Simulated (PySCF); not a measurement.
# C₃H₅F₃Si: core binding energies at several levels of theory, part 2 of 4

PySCF 2.14.0. Atoms count from 0. The steps go on from the part before.

## (5) X-ray photoelectron lines: PBE0, X2C

Job settings and geometry (Å):

```
{"job": {"kind": "xps", "xc": "PBE0"}, "charge": 0, "multiplicity": 1}
F      0.940588    -0.548708    -1.689558
C      1.370298    -0.478099    -0.417545
F      1.830242    -1.686523    -0.081720
F      2.421084     0.354332    -0.414184
C      0.287435    -0.023009     0.500392
C     -0.585128     1.159624     0.054388
Si    -1.515765    -0.439701     0.231619
H      0.640535     0.008484     1.537115
H     -0.712540     1.974565     0.773439
H     -0.405957     1.514925    -0.966596
H     -1.908446    -1.185297    -0.985242
H     -2.328334    -0.683052     1.446814
```

Level: delta-SCF UKS PBE0, pcX-2 on the ionised atom, pcseg-1 elsewhere, spin-free X2C.

Standard output:

```text
ground state, core basis on atom 0 (F), 158 functions
  cycle   1  E = -706.46680801  |g| = 8.47e-01
  cycle   2  E = -706.35465615  |g| = 1.21e+00
  cycle   3  E = -706.59482175  |g| = 5.27e-02
  cycle   4  E = -706.59508461  |g| = 3.75e-02
  cycle   5  E = -706.59539590  |g| = 6.00e-03
  cycle   6  E = -706.59540225  |g| = 1.61e-03
  cycle   7  E = -706.59540294  |g| = 4.50e-04
  E(ground) = -706.59523740 Eh
hole in F 1s of atom 0
  cycle   1  E = -680.23948232  |g| = 2.60e+00
  cycle   2  E = -680.26157929  |g| = 2.06e+00
  cycle   3  E = -681.08732921  |g| = 3.96e-01
  cycle   4  E = -681.10893156  |g| = 2.85e-01
  cycle   5  E = -681.13544613  |g| = 2.08e-02
  cycle   6  E = -681.13553993  |g| = 1.21e-02
  cycle   7  E = -681.13561322  |g| = 1.58e-03
  cycle   8  E = -681.13561393  |g| = 6.92e-04
  cycle   9  E = -681.13561498  |g| = 2.59e-04
  E(ion) = -681.13558953 Eh   <S^2> = 0.7554   hole on atom = 1.000   binding energy = 692.792 eV
ground state, core basis on atom 1 (C), 158 functions
  cycle   1  E = -706.55688363  |g| = 1.05e-01
  cycle   2  E = -706.55557916  |g| = 1.27e-01
  cycle   3  E = -706.55808547  |g| = 1.40e-02
  cycle   4  E = -706.55811443  |g| = 4.79e-03
  cycle   5  E = -706.55812158  |g| = 3.60e-04
  E(ground) = -706.55797253 Eh
hole in C 1s of atom 1
  cycle   1  E = -695.09414408  |g| = 1.51e+00
  cycle   2  E = -691.32646163  |g| = 3.12e+00
  cycle   3  E = -695.48141987  |g| = 5.28e-01
  cycle   4  E = -695.58231094  |g| = 3.34e-01
  cycle   5  E = -695.62258599  |g| = 8.92e-02
  cycle   6  E = -695.62560061  |g| = 2.01e-02
  cycle   7  E = -695.62578850  |g| = 7.37e-03
  cycle   8  E = -695.62581407  |g| = 3.29e-03
  cycle   9  E = -695.62582050  |g| = 1.44e-03
  cycle  10  E = -695.62582201  |g| = 7.60e-04
  cycle  11  E = -695.62582171  |g| = 1.94e-04
  E(ion) = -695.62566188 Eh   <S^2> = 0.7656   hole on atom = 1.000   binding energy = 297.483 eV
ground state, core basis on atom 4 (C), 158 functions
  cycle   1  E = -706.54869674  |g| = 6.17e-02
  cycle   2  E = -706.54868343  |g| = 2.44e-02
  cycle   3  E = -706.54871204  |g| = 2.07e-02
  cycle   4  E = -706.54881386  |g| = 3.09e-03
  cycle   5  E = -706.54881609  |g| = 4.45e-04
  E(ground) = -706.54873739 Eh
hole in C 1s of atom 4
  cycle   1  E = -695.29849178  |g| = 1.53e+00
  cycle   2  E = -694.70925641  |g| = 1.80e+00
  cycle   3  E = -695.83451282  |g| = 3.08e-01
  cycle   4  E = -695.86437861  |g| = 1.52e-01
  cycle   5  E = -695.87127983  |g| = 3.11e-02
  cycle   6  E = -695.87165307  |g| = 4.63e-03
  cycle   7  E = -695.87166566  |g| = 1.93e-03
  cycle   8  E = -695.87166964  |g| = 8.74e-04
  cycle   9  E = -695.87167092  |g| = 4.96e-04
  E(ion) = -695.87155845 Eh   <S^2> = 0.7644   hole on atom = 1.000   binding energy = 290.541 eV
ground state, core basis on atom 5 (C), 158 functions
  cycle   1  E = -706.54729448  |g| = 6.10e-02
  cycle   2  E = -706.54722006  |g| = 2.85e-02
  cycle   3  E = -706.54729075  |g| = 2.28e-02
  cycle   4  E = -706.54740900  |g| = 2.21e-03
  cycle   5  E = -706.54741118  |g| = 2.68e-04
  E(ground) = -706.54712957 Eh
hole in C 1s of atom 5
  cycle   1  E = -695.30724406  |g| = 1.52e+00
  cycle   2  E = -694.81874914  |g| = 1.71e+00
  cycle   3  E = -695.85154686  |g| = 2.64e-01
  cycle   4  E = -695.87855116  |g| = 7.85e-02
  cycle   5  E = -695.88043029  |g| = 3.31e-02
  cycle   6  E = -695.88080016  |g| = 5.44e-03
  cycle   7  E = -695.88081572  |g| = 2.18e-03
  cycle   8  E = -695.88082028  |g| = 9.28e-04
  cycle   9  E = -695.88082079  |g| = 4.64e-04
  E(ion) = -695.88049672 Eh   <S^2> = 0.7652   hole on atom = 1.000   binding energy = 290.254 eV
ground state, core basis on atom 6 (Si), 169 functions
  cycle   1  E = -706.61288083  |g| = 2.08e-01
  cycle   2  E = -706.61291813  |g| = 2.79e-02
  cycle   3  E = -706.61288177  |g| = 2.53e-02
  cycle   4  E = -706.61301894  |g| = 5.82e-03
  cycle   5  E = -706.61302625  |g| = 7.00e-04
  cycle   6  E = -706.61302744  |g| = 1.33e-04
  E(ground) = -706.61302762 Eh
hole in Si 1s of atom 6
  cycle   1  E = -637.74057483  |g| = 4.39e+00
  cycle   2  E = -638.15034993  |g| = 1.90e+00
  cycle   3  E = -638.61607172  |g| = 6.09e-01
  cycle   4  E = -638.77736005  |g| = 2.80e-01
  cycle   5  E = -638.81817581  |g| = 8.02e-02
  cycle   6  E = -638.82110765  |g| = 1.46e-02
  cycle   7  E = -638.82116168  |g| = 6.45e-03
  cycle   8  E = -638.82117760  |g| = 1.06e-03
  cycle   9  E = -638.82117861  |g| = 3.74e-04
  E(ion) = -638.82114704 Eh   <S^2> = 0.7523   hole on atom = 1.000   binding energy = 1844.711 eV
hole in Si 2p of atom 6
  cycle   1  E = -702.34943717  |g| = 1.22e+00
  cycle   2  E = -702.37391842  |g| = 9.48e-01
  cycle   3  E = -702.65192850  |g| = 2.13e-01
  cycle   4  E = -702.67446785  |g| = 9.44e-02
  cycle   5  E = -702.67860488  |g| = 2.92e-02
  cycle   6  E = -702.67898575  |g| = 5.47e-03
  cycle   7  E = -702.67899821  |g| = 1.60e-03
  cycle   8  E = -702.67900078  |g| = 7.54e-04
  cycle   9  E = -702.67900143  |g| = 3.21e-04
  E(ion) = -702.67897341 Eh   <S^2> = 0.7546   hole on atom = 1.002   binding energy = 107.051 eV
  2p3/2 = 106.827 eV   2p1/2 = 107.443 eV
```

Run time: 59 s. Hardware: 1 thread of Arm Neoverse V1, shared host; peak memory 0.65 GiB.

The holes in one table. −ε is the ground-state orbital energy:

```csv
hole,stands for,environment,ΔSCF (eV; 2p as the shell's mean),−ε (eV),⟨S²⟩
F1s on F0,"F0, F2, F3",fluorine of a CF3 group,692.79,675.4,0.755
C1s on C1,C1,CF3 carbon,297.48,285.0,0.766
C1s on C4,C4,three-membered-ring carbon,290.54,279.2,0.764
C1s on C5,C5,three-membered-ring carbon,290.25,278.9,0.765
Si1s on Si6,Si6,"silicon bonded to 2 C, 2 H, in a 3-membered ring",1844.71,1807.1,0.752
Si2p on Si6,Si6,"silicon bonded to 2 C, 2 H, in a 3-membered ring",107.03,100.0,0.755
```

Each hole run stands for the others of its class of like atoms.

With the spin-orbit splitting: Si6 2p3/2 106.83, 2p1/2 107.44 eV. The table gives each 2p level as the mean over the whole 2p shell (two parts 2p3/2, one part 2p1/2), which differs a little from the single hole in the log.

## (6) X-ray photoelectron lines: PBE, X2C

Settings changed since step 5:

```diff
@@ -1,2 +1,2 @@
-{"job": {"kind": "xps", "xc": "PBE0"}, "charge": 0, "multiplicity": 1}
+{"job": {"kind": "xps", "xc": "PBE"}, "charge": 0, "multiplicity": 1}
 F      0.940588    -0.548708    -1.689558
```

Level: delta-SCF UKS PBE, pcX-2 on the ionised atom, pcseg-1 elsewhere, spin-free X2C.

Standard output:

```text
ground state, core basis on atom 0 (F), 158 functions
  cycle   1  E = -706.41680841  |g| = 8.91e-01
  cycle   2  E = -706.04541331  |g| = 1.67e+00
  cycle   3  E = -706.56318737  |g| = 7.94e-02
  cycle   4  E = -706.56389638  |g| = 6.91e-02
  cycle   5  E = -706.56482688  |g| = 1.10e-02
  cycle   6  E = -706.56485072  |g| = 4.12e-03
  cycle   7  E = -706.56485396  |g| = 8.08e-04
  cycle   8  E = -706.56485227  |g| = 2.97e-04
  E(ground) = -706.56460768 Eh
hole in F 1s of atom 0
  cycle   1  E = -680.21823949  |g| = 2.61e+00
  cycle   2  E = -678.57053595  |g| = 2.79e+00
  cycle   3  E = -680.59645378  |g| = 1.03e+00
  cycle   4  E = -681.04788506  |g| = 4.35e-01
  cycle   5  E = -681.10569316  |g| = 1.80e-01
  cycle   6  E = -681.11717639  |g| = 6.55e-02
  cycle   7  E = -681.11886615  |g| = 1.36e-02
  cycle   8  E = -681.11892410  |g| = 4.75e-03
  cycle   9  E = -681.11893376  |g| = 6.08e-04
  cycle  10  E = -681.11893350  |g| = 3.99e-04
  E(ion) = -681.11889479 Eh   <S^2> = 0.7544   hole on atom = 1.000   binding energy = 692.413 eV
ground state, core basis on atom 1 (C), 158 functions
  cycle   1  E = -706.52581659  |g| = 1.16e-01
  cycle   2  E = -706.52222728  |g| = 1.74e-01
  cycle   3  E = -706.52702663  |g| = 2.72e-02
  cycle   4  E = -706.52711413  |g| = 1.35e-02
  cycle   5  E = -706.52715972  |g| = 1.25e-03
  cycle   6  E = -706.52716048  |g| = 5.46e-04
  cycle   7  E = -706.52716106  |g| = 1.15e-04
  E(ground) = -706.52696244 Eh
hole in C 1s of atom 1
  cycle   1  E = -695.08892558  |g| = 1.52e+00
  cycle   2  E = -686.17916533  |g| = 4.02e+00
  cycle   3  E = -695.25982456  |g| = 8.82e-01
  cycle   4  E = -695.46887479  |g| = 6.79e-01
  cycle   5  E = -695.61522393  |g| = 1.44e-01
  cycle   6  E = -695.62325369  |g| = 6.12e-02
  cycle   7  E = -695.62494772  |g| = 2.04e-02
  cycle   8  E = -695.62509020  |g| = 7.25e-03
  cycle   9  E = -695.62510679  |g| = 2.89e-03
  cycle  10  E = -695.62511115  |g| = 5.61e-04
  cycle  11  E = -695.62510994  |g| = 1.28e-04
  E(ion) = -695.62489421 Eh   <S^2> = 0.7625   hole on atom = 1.000   binding energy = 296.660 eV
ground state, core basis on atom 4 (C), 158 functions
  cycle   1  E = -706.51802142  |g| = 7.57e-02
  cycle   2  E = -706.51780924  |g| = 3.78e-02
  cycle   3  E = -706.51765625  |g| = 4.38e-02
  cycle   4  E = -706.51814973  |g| = 7.21e-03
  cycle   5  E = -706.51816477  |g| = 1.45e-03
  cycle   6  E = -706.51816466  |g| = 3.69e-04
  E(ground) = -706.51804982 Eh
hole in C 1s of atom 4
  cycle   1  E = -695.28184047  |g| = 1.54e+00
  cycle   2  E = -693.91627582  |g| = 2.30e+00
  cycle   3  E = -695.78240970  |g| = 4.37e-01
  cycle   4  E = -695.82379594  |g| = 3.19e-01
  cycle   5  E = -695.85425209  |g| = 6.58e-02
  cycle   6  E = -695.85600174  |g| = 8.95e-03
  cycle   7  E = -695.85603168  |g| = 3.16e-03
  cycle   8  E = -695.85603755  |g| = 1.37e-03
  cycle   9  E = -695.85603713  |g| = 4.59e-04
  E(ion) = -695.85588057 Eh   <S^2> = 0.7617   hole on atom = 1.000   binding energy = 290.132 eV
ground state, core basis on atom 5 (C), 158 functions
  cycle   1  E = -706.51723419  |g| = 7.53e-02
  cycle   2  E = -706.51692161  |g| = 4.38e-02
  cycle   3  E = -706.51692823  |g| = 4.35e-02
  cycle   4  E = -706.51737498  |g| = 4.24e-03
  cycle   5  E = -706.51737897  |g| = 8.91e-04
  cycle   6  E = -706.51737536  |g| = 1.99e-04
  E(ground) = -706.51700058 Eh
hole in C 1s of atom 5
  cycle   1  E = -695.29058943  |g| = 1.53e+00
  cycle   2  E = -694.12263936  |g| = 2.15e+00
  cycle   3  E = -695.80510016  |g| = 3.74e-01
  cycle   4  E = -695.84698899  |g| = 2.28e-01
  cycle   5  E = -695.86243375  |g| = 8.17e-02
  cycle   6  E = -695.86474726  |g| = 1.27e-02
  cycle   7  E = -695.86480789  |g| = 3.61e-03
  cycle   8  E = -695.86481568  |g| = 1.24e-03
  cycle   9  E = -695.86481451  |g| = 4.97e-04
  E(ion) = -695.86438758 Eh   <S^2> = 0.7622   hole on atom = 1.000   binding energy = 289.872 eV
ground state, core basis on atom 6 (Si), 169 functions
  cycle   1  E = -706.58360890  |g| = 2.67e-01
  cycle   2  E = -706.58362066  |g| = 4.31e-02
  cycle   3  E = -706.58342146  |g| = 4.31e-02
  cycle   4  E = -706.58375487  |g| = 1.59e-02
  cycle   5  E = -706.58382798  |g| = 2.35e-03
  cycle   6  E = -706.58383114  |g| = 4.27e-04
  E(ground) = -706.58384864 Eh
hole in Si 1s of atom 6
  cycle   1  E = -637.74647918  |g| = 4.42e+00
  cycle   2  E = -637.55545590  |g| = 2.39e+00
  cycle   3  E = -638.15693801  |g| = 1.04e+00
  cycle   4  E = -638.68058842  |g| = 5.36e-01
  cycle   5  E = -638.81020053  |g| = 2.36e-01
  cycle   6  E = -638.83492851  |g| = 5.00e-02
  cycle   7  E = -638.83545981  |g| = 2.57e-02
  cycle   8  E = -638.83570833  |g| = 4.78e-03
  cycle   9  E = -638.83571706  |g| = 1.39e-03
  cycle  10  E = -638.83571673  |g| = 4.83e-04
  E(ion) = -638.83569685 Eh   <S^2> = 0.7517   hole on atom = 1.000   binding energy = 1843.521 eV
hole in Si 2p of atom 6
  cycle   1  E = -702.33144791  |g| = 1.23e+00
  cycle   2  E = -702.00388098  |g| = 1.30e+00
  cycle   3  E = -702.55791954  |g| = 4.16e-01
  cycle   4  E = -702.64535157  |g| = 1.90e-01
  cycle   5  E = -702.66063013  |g| = 7.68e-02
  cycle   6  E = -702.66320933  |g| = 1.82e-02
  cycle   7  E = -702.66332768  |g| = 4.41e-03
  cycle   8  E = -702.66333552  |g| = 1.33e-03
  cycle   9  E = -702.66333620  |g| = 5.58e-04
  cycle  10  E = -702.66333627  |g| = 1.69e-04
  E(ion) = -702.66331266 Eh   <S^2> = 0.7523   hole on atom = 1.002   binding energy = 106.683 eV
  2p3/2 = 106.456 eV   2p1/2 = 107.079 eV
```

Wall time 29 s (1 thread of Arm Neoverse V1, shared host); peak memory 0.63 GiB.

Binding energies by hole, beside the orbital energy of the ground state; the difference holds orbital relaxation and, for a density functional, its self-interaction error:

```csv
hole,stands for,environment,ΔSCF (eV; 2p as the shell's mean),−ε (eV),⟨S²⟩
F1s on F0,"F0, F2, F3",fluorine of a CF3 group,692.41,661.3,0.754
C1s on C1,C1,CF3 carbon,296.66,275.4,0.763
C1s on C4,C4,three-membered-ring carbon,290.13,269.9,0.762
C1s on C5,C5,three-membered-ring carbon,289.87,269.6,0.762
Si1s on Si6,Si6,"silicon bonded to 2 C, 2 H, in a 3-membered ring",1843.52,1783.8,0.752
Si2p on Si6,Si6,"silicon bonded to 2 C, 2 H, in a 3-membered ring",106.66,94.5,0.752
```

Each hole run stands for the others of its class of like atoms.

With the spin-orbit splitting: Si6 2p3/2 106.46, 2p1/2 107.08 eV. The table gives each 2p level as the mean over the whole 2p shell (two parts 2p3/2, one part 2p1/2), which differs a little from the single hole in the log.

## (7) Core-electron binding energies: HF, X2C

Settings changed since step 6:

```diff
@@ -1,2 +1,2 @@
-{"job": {"kind": "xps", "xc": "PBE"}, "charge": 0, "multiplicity": 1}
+{"job": {"kind": "xps", "xc": "HF"}, "charge": 0, "multiplicity": 1}
 F      0.940588    -0.548708    -1.689558
```

Method: delta-SCF UKS HF, pcX-2 on the ionised atom, pcseg-1 elsewhere, spin-free X2C.

Standard output:

```text
ground state, core basis on atom 0 (F), 158 functions
  cycle   1  E = -704.32110641  |g| = 9.16e-01
  cycle   2  E = -704.45635367  |g| = 5.49e-01
  cycle   3  E = -704.50565785  |g| = 7.24e-02
  cycle   4  E = -704.50749760  |g| = 2.06e-02
  cycle   5  E = -704.50763616  |g| = 4.00e-03
  cycle   6  E = -704.50764401  |g| = 1.21e-03
  cycle   7  E = -704.50764469  |g| = 3.43e-04
  E(ground) = -704.50764469 Eh
hole in F 1s of atom 0
  cycle   1  E = -678.15290748  |g| = 2.56e+00
  cycle   2  E = -678.81438096  |g| = 1.16e+00
  cycle   3  E = -679.03509017  |g| = 9.33e-02
  cycle   4  E = -679.03726582  |g| = 2.84e-02
  cycle   5  E = -679.03757889  |g| = 1.22e-02
  cycle   6  E = -679.03767940  |g| = 3.72e-03
  cycle   7  E = -679.03769006  |g| = 1.26e-03
  cycle   8  E = -679.03769147  |g| = 4.88e-04
  E(ion) = -679.03769147 Eh   <S^2> = 0.7613   hole on atom = 1.000   binding energy = 693.073 eV
ground state, core basis on atom 1 (C), 158 functions
  cycle   1  E = -704.46851972  |g| = 7.10e-02
  cycle   2  E = -704.46903452  |g| = 4.04e-02
  cycle   3  E = -704.46927605  |g| = 3.90e-03
  cycle   4  E = -704.46927965  |g| = 6.73e-04
  cycle   5  E = -704.46927983  |g| = 2.83e-04
  E(ground) = -704.46927983 Eh
hole in C 1s of atom 1
  cycle   1  E = -692.96388022  |g| = 1.48e+00
  cycle   2  E = -693.21245792  |g| = 9.51e-01
  cycle   3  E = -693.47630863  |g| = 1.97e-01
  cycle   4  E = -693.49039514  |g| = 4.61e-02
  cycle   5  E = -693.49174764  |g| = 2.20e-02
  cycle   6  E = -693.49253058  |g| = 1.42e-02
  cycle   7  E = -693.49306752  |g| = 7.92e-03
  cycle   8  E = -693.49325278  |g| = 3.12e-03
  cycle   9  E = -693.49327690  |g| = 8.93e-04
  cycle  10  E = -693.49327816  |g| = 4.01e-04
  E(ion) = -693.49327816 Eh   <S^2> = 0.8073   hole on atom = 1.000   binding energy = 298.672 eV
ground state, core basis on atom 4 (C), 158 functions
  cycle   1  E = -704.45952289  |g| = 3.39e-02
  cycle   2  E = -704.45968981  |g| = 7.98e-03
  cycle   3  E = -704.45970293  |g| = 3.55e-03
  cycle   4  E = -704.45970577  |g| = 6.54e-04
  cycle   5  E = -704.45970595  |g| = 2.61e-04
  E(ground) = -704.45970595 Eh
hole in C 1s of atom 4
  cycle   1  E = -693.20194148  |g| = 1.51e+00
  cycle   2  E = -693.52502623  |g| = 8.56e-01
  cycle   3  E = -693.76853087  |g| = 1.20e-01
  cycle   4  E = -693.77468655  |g| = 3.07e-02
  cycle   5  E = -693.77531289  |g| = 1.67e-02
  cycle   6  E = -693.77574951  |g| = 8.94e-03
  cycle   7  E = -693.77595468  |g| = 3.27e-03
  cycle   8  E = -693.77597952  |g| = 1.06e-03
  cycle   9  E = -693.77598189  |g| = 3.00e-04
  E(ion) = -693.77598189 Eh   <S^2> = 0.7888   hole on atom = 1.000   binding energy = 290.719 eV
ground state, core basis on atom 5 (C), 158 functions
  cycle   1  E = -704.45643076  |g| = 2.90e-02
  cycle   2  E = -704.45653600  |g| = 7.04e-03
  cycle   3  E = -704.45654713  |g| = 3.23e-03
  cycle   4  E = -704.45654965  |g| = 5.17e-04
  cycle   5  E = -704.45654980  |g| = 2.28e-04
  E(ground) = -704.45654980 Eh
hole in C 1s of atom 5
  cycle   1  E = -693.20855177  |g| = 1.50e+00
  cycle   2  E = -693.54142689  |g| = 8.39e-01
  cycle   3  E = -693.77678999  |g| = 1.09e-01
  cycle   4  E = -693.78218682  |g| = 2.35e-02
  cycle   5  E = -693.78284062  |g| = 1.53e-02
  cycle   6  E = -693.78325257  |g| = 8.86e-03
  cycle   7  E = -693.78345375  |g| = 3.42e-03
  cycle   8  E = -693.78348040  |g| = 1.22e-03
  cycle   9  E = -693.78348342  |g| = 3.66e-04
  E(ion) = -693.78348342 Eh   <S^2> = 0.7928   hole on atom = 1.000   binding energy = 290.429 eV
ground state, core basis on atom 6 (Si), 169 functions
  cycle   1  E = -704.52288860  |g| = 7.29e-02
  cycle   2  E = -704.52309007  |g| = 8.07e-03
  cycle   3  E = -704.52310271  |g| = 3.20e-03
  cycle   4  E = -704.52310562  |g| = 8.26e-04
  cycle   5  E = -704.52310594  |g| = 2.20e-04
  E(ground) = -704.52310594 Eh
hole in Si 1s of atom 6
  cycle   1  E = -635.56135068  |g| = 4.32e+00
  cycle   2  E = -636.50281158  |g| = 1.03e+00
  cycle   3  E = -636.61266850  |g| = 1.02e-01
  cycle   4  E = -636.61630345  |g| = 3.09e-02
  cycle   5  E = -636.61677573  |g| = 7.56e-03
  cycle   6  E = -636.61684339  |g| = 4.24e-03
  cycle   7  E = -636.61687716  |g| = 2.60e-03
  cycle   8  E = -636.61690286  |g| = 1.67e-03
  cycle   9  E = -636.61691608  |g| = 9.71e-04
  cycle  10  E = -636.61692184  |g| = 3.87e-04
  E(ion) = -636.61692184 Eh   <S^2> = 0.7581   hole on atom = 1.000   binding energy = 1847.821 eV
hole in Si 2p of atom 6
  cycle   1  E = -700.27233056  |g| = 1.21e+00
  cycle   2  E = -700.55814955  |g| = 4.17e-01
  cycle   3  E = -700.59387767  |g| = 3.75e-02
  cycle   4  E = -700.59472091  |g| = 1.78e-02
  cycle   5  E = -700.59494612  |g| = 6.99e-03
  cycle   6  E = -700.59502429  |g| = 4.08e-03
  cycle   7  E = -700.59506191  |g| = 2.08e-03
  cycle   8  E = -700.59507602  |g| = 1.14e-03
  cycle   9  E = -700.59508038  |g| = 6.76e-04
  cycle  10  E = -700.59508251  |g| = 4.00e-04
  E(ion) = -700.59508251 Eh   <S^2> = 0.7612   hole on atom = 1.002   binding energy = 106.887 eV
  2p3/2 = 106.702 eV   2p1/2 = 107.296 eV
```

Wall time 39 s (1 thread of Arm Neoverse V1, shared host); peak memory 0.61 GiB.

Binding energies by hole, beside the orbital energy of the ground state; the difference holds orbital relaxation and, for a density functional, its self-interaction error:

```csv
hole,stands for,environment,ΔSCF (eV; 2p as the shell's mean),−ε (eV),⟨S²⟩
F1s on F0,"F0, F2, F3",fluorine of a CF3 group,693.07,717.1,0.761
C1s on C1,C1,CF3 carbon,298.67,313.1,0.807
C1s on C4,C4,three-membered-ring carbon,290.72,306.3,0.789
C1s on C5,C5,three-membered-ring carbon,290.43,306.1,0.793
Si1s on Si6,Si6,"silicon bonded to 2 C, 2 H, in a 3-membered ring",1847.82,1876.5,0.758
Si2p on Si6,Si6,"silicon bonded to 2 C, 2 H, in a 3-membered ring",106.90,115.7,0.761
```

Each hole run stands for the others of its class of like atoms.

With the spin-orbit splitting: Si6 2p3/2 106.70, 2p1/2 107.30 eV. The table gives each 2p level as the mean over the whole 2p shell (two parts 2p3/2, one part 2p1/2), which differs a little from the single hole in the log.

(Part 2 of 4 ends here.)
